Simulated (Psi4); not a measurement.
**TPSS/def2-SVP (core potential, sweep point 2) run of MoO3 (SMILES [O]=[Mo](=[O])=[O])**

What is the vertical ionisation energy of MoO3 at TPSS/def2-SVP (core potential, sweep point 2)? The job is set up through a Python script.

The results are computed with Psi4 1.11.

### Step 1. The molecule

MoO3 has 4 atoms, charge 0, and is taken as a singlet. SMILES: `[O]=[Mo](=[O])=[O]`. The coordinates come from a PBE0-D4/def2-TZVP relaxation.

Bond lengths: O1–Mo2 1.692 Å, Mo2–O3 1.692 Å, Mo2–O4 1.692 Å. Angles: O1–Mo2–O3 110.3°, O1–Mo2–O4 110.3°, O3–Mo2–O4 110.3°.

### Step 2. A single-point energy at TPSS/def2-SVP (core potential, sweep point 2)

File job.py:

```python
import psi4

psi4.set_memory(1600000000)
psi4.set_num_threads(1)
psi4.core.set_output_file('run.log', False)

geom = psi4.geometry("""
O     -1.82925489    -0.28308097     2.38577923
Mo    -0.26097118    -0.63589284    -0.37851214
O      2.84781727    -1.14819759     0.16780768
O     -0.65233346     1.95322092    -2.21362518
units bohr
symmetry c1
""")

psi4.set_options({
    'basis': 'def2-SVP',
    'puream': True,
    'scf_type': 'pk',
    'dft_radial_points': 99,
    'dft_spherical_points': 590,
})

result = psi4.energy("TPSS")
print(f'total energy {result:.8f} hartree = {result * 27.211386:.5f} eV')
```

Launch:

```
python job.py
```

run.log:

```text
=> Loading Basis Set <=

    Name: DEF2-SVP
    Role: ORBITAL
    Keyword: BASIS

    !!!  WARNING: ECP capability is in beta. Please check occupations closely.  !!!

         ---------------------------------------------------------
                                   SCF
                              RKS Reference
                        1 Threads,   1525 MiB Core
         ---------------------------------------------------------

  ==> Geometry <==

    Molecular point group: c1
    Full point group: C1

    Geometry (in Bohr), charge = 0, multiplicity = 1:

       Center              X                  Y                   Z               Mass
    ------------   -----------------  -----------------  -----------------  -----------------
         O           -1.694271898372     0.086436251869     2.602522620401    15.994914619570
         MO          -0.125988188372    -0.266375618131    -0.161768749599    97.905404820000
         O            2.982800261628    -0.778680368131     0.384551070401    15.994914619570
         O           -0.517350468372     2.322738141869    -1.996881789599    15.994914619570

  Running in c1 symmetry.

  Rotational constants: A =      0.23711  B =      0.23709  C =      0.13665 [cm^-1]
  Rotational constants: A =   7108.42779  B =   7107.84232  C =   4096.80052 [MHz]
  Nuclear repulsion =  141.662163929513753

  Charge       = 0
  Multiplicity = 1
  Electrons    = 38
  Nalpha       = 19
  Nbeta        = 19

  ==> Algorithm <==

  SCF Algorithm Type is PK.
  DIIS enabled.
  MOM disabled.
  Fractional occupation disabled.
  Guess Type is SAD.
  Energy threshold   = 1.00e-06
  Density threshold  = 1.00e-06
  Integral threshold = 1.00e-12

  ==> Primary Basis <==

  Basis Set: DEF2-SVP
    Blend: DEF2-SVP
    Number of shells: 29
    Number of basis functions: 73
    Number of Cartesian functions: 81
    Spherical Harmonics?: true
    Max angular momentum: 3

  Core potential: DEF2-SVP
    Number of shells: 4
    Number of ECP primitives: 14
    Number of ECP core electrons: 28
    Max angular momentum: 3

  ==> DFT Potential <==

   => LibXC <=

    Version 7.1.2

   => Composite Functional: TPSS <=

    TPSS Meta-GGA XC Functional

    Deriv               =              1
    GGA                 =           TRUE
    Meta                =           TRUE

    Exchange Hybrid     =          FALSE
    MP2 Hybrid          =          FALSE

   => Exchange Functionals <=

    1.0000   XC_MGGA_X_TPSS

   => Correlation Functionals <=

    1.0000   XC_MGGA_C_TPSS

   => LibXC Density Thresholds  <==

    XC_MGGA_C_TPSS:  1.00E-15
    XC_MGGA_X_TPSS:  1.00E-15

   => Molecular Quadrature <=

    Radial Scheme          =       TREUTLER
    Pruning Scheme         =           NONE
    Nuclear Scheme         =       TREUTLER

    Blocking Scheme        =         OCTREE
    BS radius alpha        =              1
    Pruning alpha          =              1
    Radial Points          =             99
    Spherical Points       =            590
    Total Points           =         225736
    Total Blocks           =           1731
    Max Points             =            256
    Max Functions          =             72
    Weights Tolerance      =       1.00E-15

  ==> Integral Setup <==

  Using in-core PK algorithm.
   Calculation information:
      Number of atoms:                   4
      Number of AO shells:              29
      Number of primitives:             55
      Number of atomic orbitals:        81
      Number of basis functions:        73

      Integral cutoff                 1.00e-12
      Number of threads:                 1

  Performing in-core PK
  Using 7298102 doubles for integral storage.
  We computed 89458 shell quartets total.
  Whereas there are 94830 unique shell quartets.

  ==> DiskJK: Disk-Based J/K Matrices <==

    J tasked:                  Yes
    K tasked:                   No
    wK tasked:                  No
    Memory [MiB]:              216
    Schwarz Cutoff:          1E-12

  Cached 50.0% of DFT collocation blocks in 0.486 [GiB].

  Minimum eigenvalue in the overlap matrix is 1.4694628744E-02.
  Reciprocal condition number of the overlap matrix is 3.7491124506E-03.
    Using symmetric orthogonalization.

  ==> Pre-Iterations <==

  SCF Guess: Superposition of Atomic Densities via on-the-fly atomic UHF (no occupation information).

   -------------------------
    Irrep   Nso     Nmo
   -------------------------
     A         73      73
   -------------------------
    Total      73      73
   -------------------------

  ==> Iterations <==

                        Total Energy        Delta E     RMS |[F,P]|

   @RKS iter SAD:  -292.95983253484269   -2.92960e+02   0.00000e+00
   @RKS iter   1:  -292.36125794018574    5.98575e-01   2.48454e-02 DIIS/ADIIS
   @RKS iter   2:  -276.48063522837640    1.58806e+01   6.86457e-02 DIIS/ADIIS
   @RKS iter   3:  -292.79466435882733   -1.63140e+01   2.23595e-02 DIIS/ADIIS
   @RKS iter   4:  -293.73449944634649   -9.39835e-01   5.76333e-03 DIIS/ADIIS
   @RKS iter   5:  -293.55664463031314    1.77855e-01   1.07209e-02 DIIS/ADIIS
   @RKS iter   6:  -293.79309272407039   -2.36448e-01   2.05677e-03 DIIS/ADIIS
   @RKS iter   7:  -293.79198404674554    1.10868e-03   2.09925e-03 DIIS/ADIIS
   @RKS iter   8:  -293.80159060070179   -9.60655e-03   3.91106e-04 DIIS/ADIIS
   @RKS iter   9:  -293.80190611372768   -3.15513e-04   1.25656e-04 DIIS/ADIIS
   @RKS iter  10:  -293.80194381911730   -3.77054e-05   6.66896e-06 DIIS
   @RKS iter  11:  -293.80194391648183   -9.73645e-08   1.10405e-06 DIIS
   @RKS iter  12:  -293.80194391922657   -2.74474e-09   1.60479e-07 DIIS
  Energy and wave function converged.

  ==> Post-Iterations <==

   Electrons on quadrature grid:
      Ntotal   =   38.0000002574 ; deviation = 2.574e-07

    Orbital Energies [Eh]
    ---------------------

    Doubly Occupied:

       1A    -18.916066     2A    -18.916054     3A    -18.916046
       4A     -2.571914     5A     -1.610587     6A     -1.610575
       7A     -1.603652     8A     -0.853545     9A     -0.838270
      10A     -0.838255    11A     -0.394027    12A     -0.394021
      13A     -0.373008    14A     -0.372988    15A     -0.367171
      16A     -0.300337    17A     -0.281003    18A     -0.281003
      19A     -0.272874

    Virtual:

      20A     -0.191238    21A     -0.108919    22A     -0.108914
      23A     -0.029353    24A     -0.002797    25A     -0.002792
      26A      0.042032    27A      0.046802    28A      0.046805
      29A      0.128747    30A      0.235089    31A      0.282065
      32A      0.282067    33A      0.291891    34A      0.291891
      35A      0.304584    36A      0.392232    37A      0.392234
      38A      0.926384    39A      0.948702    40A      0.948712
      41A      0.959638    42A      0.986473    43A      0.986476
      44A      1.046519    45A      1.153644    46A      1.153646
      47A      1.237191    48A      1.246754    49A      1.256817
      50A      1.256827    51A      1.262819    52A      1.411260
      53A      1.411283    54A      1.455778    55A      1.455828
      56A      1.472617    57A      1.634946    58A      2.547971
      59A      2.556887    60A      2.556899    61A      2.590250
      62A      2.590258    63A      2.596072    64A      2.711130
      65A      2.712481    66A      2.712483    67A      2.781656
      68A      2.781675    69A      2.824366    70A      2.824380
      71A      2.856026    72A      3.309799    73A     39.407035

    Final Occupation by Irrep:
              A
    DOCC [    19 ]
    NA   [    19 ]
    NB   [    19 ]

  @RKS Final Energy:  -293.80194391922657

   => Energetics <=

    Nuclear Repulsion Energy =            141.6621639295137527
    One-Electron Energy =                -708.5465993935277993
    Two-Electron Energy =                 306.6558822605584282
    DFT Exchange-Correlation Energy =     -33.5733907157709766
    Empirical Dispersion Energy =           0.0000000000000000
    VV10 Nonlocal Energy =                  0.0000000000000000
    Total Energy =                       -293.8019439192265736

Computation Completed

Properties will be evaluated at   0.000000,   0.000000,   0.000000 [a0]

Properties computed using the SCF density matrix

 Multipole Moments:

 ------------------------------------------------------------------------------------
     Multipole            Electronic (a.u.)      Nuclear  (a.u.)        Total (a.u.)
 ------------------------------------------------------------------------------------

 L = 1.  Multiply by 2.5417464519 to convert [e a0] to [Debye]
 Dipole X            :         -5.1208435            4.4055885           -0.7152549
 Dipole Y            :        -10.8267592            9.3146936           -1.5120657
 Dipole Z            :         -6.5751903            5.6567727           -0.9184176
 Magnitude           :                                                    1.9082513

 ------------------------------------------------------------------------------------

	total time  =         26 seconds =       0.43 minutes
```

The script printed:

```text
total energy -293.80194392 hartree = -7994.75810 eV
```

Run time: 27 s. Hardware: 1 thread of Intel Xeon Platinum 8259CL at 2.50GHz (Skylake/Cascade Lake), shared host; peak memory 0.77 GiB.

[end of part 1 of 2]
